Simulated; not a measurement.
# SnPtSe3: one candidate of a structure search, part 3 of 3

Where does this trial cell of SnPtSe3 go when cell and atoms are let free?

DFT PBE, scalar-relativistic, plane waves, PAW. The steps go on from the part before.

### 5 Spin check on a coarse mesh

Contents of input.yaml:

```yaml
crystal:
  lattice:
    - [5.2137026121, 0.0, 0.0]
    - [0.0, 5.2137026121, 0.0]
    - [0.0, 0.0, 5.2137026121]
  atoms:
    - { symbol: Sn, position: [0.5, 0.5, 0.5] }
    - { symbol: Pt, position: [0.0, 0.0, 0.0], spin: 1.0 }
    - { symbol: Se, position: [0.5, 0.5, 0.0] }
    - { symbol: Se, position: [0.0, 0.5, 0.5] }
    - { symbol: Se, position: [0.5, 0.0, 0.5] }
basis:
  ecutwfc: 420
kpoints:
  mp_grid: { grid: [4, 4, 4] }
hamiltonian:
  xc: pbe
scf:
  occupations: { method: gaussian, width: 0.1 }
  lower_state_search: "off"
output:
  forces: true
  stress: true
  eigenvalues: true
  populations: true
magnetization:
  spin_polarized: true
```

The run is started by

```bash
dft run input.yaml --threads 1 --pin off --max-ram 2560MiB --backend cpu --events-out ev --progress --plain --runs-dir out
```

The program printed (excerpt; [...] marks lines left out):

```text
[...]
SCF converged after 21 iterations
Magnetization: 2.3009 μB (41.1504 up, 38.8496 down)
Absolute magnetization: 2.3389 μB (∫|ρ↑−ρ↓|, with the PAW one-centre terms)
Spin contamination: 0.0051 ħ² per cell (⟨S²⟩ above its minimum at these occupations)
[...]
       -0.000000       0.519755       0.000000
        0.000000       0.000000       0.519755
  P = ⅓ Tr σ = 0.5198 GPa (5.198 kbar)
--- Band table (eV; the first three rows and the last of 20) ---
[...]
--- Löwdin populations: 5 sites ---
  site symbol       q [e]    m [muB]
     0     Sn     13.3607    -0.0183
     1     Pt     17.7960     0.8038
     2     Se     16.2012     0.5076
     3     Se     16.2012     0.5076
     4     Se     16.2012     0.5076
  spilling = 0.002996 (of n_electrons = 80.000000)
```

Wall time 16 s (1 thread of Intel Xeon Platinum 8259CL at 2.50GHz (Skylake/Cascade Lake), shared host); peak memory 0.51 GiB.

Site by site:

| atom | moment in the atom's sphere (μB) | Löwdin electrons |
| --- | --- | --- |
| Sn1 | 0.00 | 13.36 |
| Pt2 | 0.85 | 17.80 |
| Se3 | 0.33 | 16.20 |
| Se4 | 0.33 | 16.20 |
| Se5 | 0.33 | 16.20 |

The Löwdin counts miss 0.24 of the 80 electrons, which the atomic orbitals do not span, so they are no charges.

The same cell is solved with trial moments on Pt. The largest site moment that stays is 0.85 μB and the cell's total 2.30 μB. The workflow keeps spin only above 0.25 μB on a site, so spin is kept from here on.

### 6 Full relaxation

The end of the coarse run is made exact in the group found at a tolerance of 0.06 Å and reduced to its primitive cell.

Contents of input.yaml:

```yaml
crystal:
  lattice:
    - [5.2137026121, 0.0, 0.0]
    - [0.0, 5.2137026121, 0.0]
    - [0.0, 0.0, 5.2137026121]
  atoms:
    - { symbol: Sn, position: [0.5, 0.5, 0.5] }
    - { symbol: Pt, position: [0.0, 0.0, 0.0], spin: 0.93 }
    - { symbol: Se, position: [0.5, 0.5, 0.0], spin: 0.36 }
    - { symbol: Se, position: [0.0, 0.5, 0.5], spin: 0.36 }
    - { symbol: Se, position: [0.5, 0.0, 0.5], spin: 0.36 }
basis:
  ecutwfc: 420
kpoints:
  mp_grid: { grid: [8, 8, 8] }
hamiltonian:
  xc: pbe
scf:
  occupations: { method: gaussian, width: 0.1 }
output:
  forces: true
  stress: true
  eigenvalues: true
  populations: true
  write_density: true
  write_potential: true
  elf: true
  volumetric_format: npy
magnetization:
  spin_polarized: true
relax:
  adjacent_minimum: "off"
  f_tol: 0.01
  max_steps: 80
  cell: { stress_tol: 0.05 }
```

The run is started by

```bash
dft run input.yaml --threads 1 --pin off --max-ram 2560MiB --backend cpu --events-out ev --progress --plain --runs-dir out
```

The program printed (excerpt; [...] marks lines left out):

```text
Warning: RAYON_NUM_THREADS=1 ignored (pool sized by the plan → 1); use --threads N
[...]
[... 5 set-up lines as earlier in the session ...]
[...]
Crystal: 5 atoms, lattice volume = 141.722 Å³
[...]
    - [0.0, 0.0, 5.2137026121]
  atoms:
    - { symbol: Sn, position: [0.5, 0.5, 0.5] }
    - { symbol: Pt, position: [0.0, 0.0, 0.0] }
    - { symbol: Se, position: [0.5, 0.5, 0.0] }
    - { symbol: Se, position: [0.0, 0.5, 0.5] }
    - { symbol: Se, position: [0.5, 0.0, 0.5] }
--- Löwdin populations: 5 sites ---
  site symbol       q [e]    m [muB]
     0     Sn     13.3189    -0.0067
     1     Pt     17.7751     0.7705
     2     Se     16.2230     0.3520
     3     Se     16.2230     0.3520
     4     Se     16.2230     0.3520
  spilling = 0.002963 (of n_electrons = 80.000000)
```

It took 78 s on 1 thread of Intel Xeon Platinum 8259CL at 2.50GHz (Skylake/Cascade Lake), shared host; peak memory 0.74 GiB.

Step by step:

```
step  E - E(step 1) (eV/cell)  largest force component (eV/Å)  pressure (GPa)  volume (Å³)
   1                   0.0000                          0.0000           -0.04       141.72
   2                   0.0000                          0.0000           -0.04       141.72
```

Step 1 is the start. Step 2 repeats the geometry before it on a plane-wave basis chosen anew for that cell, so its energy need not be comparable with the rows above.

|  | before | after | change |
| --- | --- | --- | --- |
| a (Å) | 5.214 | 5.214 | 0.0 % |
| b (Å) | 5.214 | 5.214 | 0.0 % |
| c (Å) | 5.214 | 5.214 | 0.0 % |
| volume (Å³/atom) | 28.34 | 28.34 | 0.0 % |
| shortest distance (Å) | 2.607 | 2.607 | 0.0 % |
| space group (0.01 Å) | Pm-3m | Pm-3m | same |

Forces and stress were held to the start's 48 operations: a distortion of lower symmetry was not tested.

By site:

| atom | moment in the atom's sphere (μB) | Löwdin electrons |
| --- | --- | --- |
| Sn1 | 0.00 | 13.32 |
| Pt2 | 0.80 | 17.77 |
| Se3 | 0.23 | 16.22 |
| Se4 | 0.23 | 16.22 |
| Se5 | 0.23 | 16.22 |

The Löwdin counts miss 0.24 of the 80 electrons, which the atomic orbitals do not span, so they are no charges.

Density in a lattice plane of the grid's cell (edges 5.21 and 5.21 Å, at 0.500 of the third edge), which holds Sn and Se.

Ten even steps from ' ' (0.00 e/Å³) to '@' (38.12 e/Å³):
```
                    ..--++--..                  
                      ......                    
                                                
                                                
                                                
                                                
                                                
....                  ......                  ..
++--..              ..::::::..              ..--
@@**::              ..------..              ::**
++--..              ..::::::..              ..--
....                  ......                  ..
                                                
                                                
                                                
                                                
                                                
                      ......                    
                    ..--++--..                  
                    ::**@@**::                  
```
Columns run along the first of these edges and rows up along the second, over one cell in 24 and 20 even steps from the bottom left corner. Atoms in the plane (fractional): Sn at (0.50, 0.50), Se at (0.50, 0.00), Se at (0.00, 0.50).

ELF in the same plane.

Ten even steps from ' ' (0.00) to '@' (0.82):
```
        ::++%%@@@@@@##==--==##@@@@@@%%++::      
        ..--**%%@@@@%%######%%@@@@%%**--..      
......    ..--**%%%%@@@@@@@@@@%%%%**--..    ....
++==--::......--++##%%%%%%%%%%##++--......::--==
%%%%##++::....::--==++++**++++==--::....::++##%%
@@@@@@##++--::::::--------------::::::--++##@@@@
@@@@@@@@##++----::--------------::----++##@@@@@@
##%%@@@@%%##++------::......::------++##%%@@@@%%
--==##%%@@%%++----::          ::----++%%@@%%##==
..::**%%@@%%**----::          ::----**%%@@%%**::
--==##%%@@%%++----::          ::----++%%@@%%##==
##%%@@@@%%##++------::......::------++##%%@@@@%%
@@@@@@@@##++----::--------------::----++##@@@@@@
@@@@@@##++--::::::--------------::::::--++##@@@@
%%%%##++::....::--==++++**++++==--::....::++##%%
++==--::......--++##%%%%%%%%%%##++--......::--==
......    ..--**%%%%@@@@@@@@@@%%%%**--..    ....
        ..--**%%@@@@%%######%%@@@@%%**--..      
        ::++%%@@@@@@##==--==##@@@@@@%%++::      
        ::++%%@@@@@@**--..--**@@@@@@%%++::      
```
Columns run along the first of these edges and rows up along the second, over one cell in 24 and 20 even steps from the bottom left corner. Atoms in the plane (fractional): Sn at (0.50, 0.50), Se at (0.50, 0.00), Se at (0.00, 0.50).

Both are smooth fields of the valence electrons: close to the nuclei they are not physical.

Spin density (up less down) in a lattice plane of the grid's cell (edges 5.21 and 5.21 Å, at 0.500 of the third edge), which holds Sn and Se.

Values in e/Å³, 12 rows by 12 columns:
```
 0.00  0.00  0.00  0.01  0.04  0.04  0.00  0.04  0.04  0.01  0.00  0.00
 0.00  0.00  0.00  0.01  0.01  0.01  0.01  0.01  0.01  0.01  0.00  0.00
 0.02  0.01  0.01  0.00  0.00  0.00  0.00  0.00  0.00  0.00  0.01  0.01
 0.06  0.04  0.01  0.00  0.00  0.00  0.00  0.00  0.00  0.00  0.01  0.04
 0.03  0.04  0.01  0.00  0.00  0.00  0.00  0.00  0.00  0.00  0.01  0.04
-0.09  0.00  0.01  0.00  0.00  0.00  0.00  0.00  0.00  0.00  0.01  0.00
 0.03  0.04  0.01  0.00  0.00  0.00  0.00  0.00  0.00  0.00  0.01  0.04
 0.06  0.04  0.01  0.00  0.00  0.00  0.00  0.00  0.00  0.00  0.01  0.04
 0.02  0.01  0.01  0.00  0.00  0.00  0.00  0.00  0.00  0.00  0.01  0.01
 0.00  0.00  0.00  0.01  0.01  0.01  0.01  0.01  0.01  0.01  0.00  0.00
 0.00  0.00  0.00  0.01  0.04  0.04  0.00  0.04  0.04  0.01  0.00  0.00
 0.00  0.00  0.00  0.02  0.06  0.03 -0.09  0.03  0.06  0.02  0.00  0.00
```
Columns run along the first of these edges and rows up along the second, over one cell in 12 and 12 even steps from the bottom left corner. Atoms in the plane (fractional): Sn at (0.50, 0.50), Se at (0.50, 0.00), Se at (0.00, 0.50).

Outside the cores ELF peaks at 0.82 in the shell around Se, 0.8 Å from Se.

### 7 What came out

This closing draws on all 3 parts. Changes of volume or cell count from the first structure of part 1.

| quantity | value |
| --- | --- |
| symmetry at the end (tolerance 0.05 Å) | space group Pm-3m (No. 221) |
| conventional cell | a = 5.214 Å, b = 5.214 Å, c = 5.214 Å, α = 90.00°, β = 90.00°, γ = 90.00° |
| volume | 28.34 Å³/atom |
| energy over the elements, grey Sn | +1.03 eV/atom |
| gap on the mesh | none (metal) |
| total moment | 1.82 μB/cell |

The symmetry goes from space group P4/mmm (No. 123) to space group Pm-3m (No. 221), and the volume per atom shrinks by 3.7 % from the first guess. The formation energy is positive, so the separate elements lie lower. No finished test with a distortion of lower symmetry is shown, so the end may be a saddle point. Spin-orbit coupling is left out for Pt. Other magnetic orders were not searched.
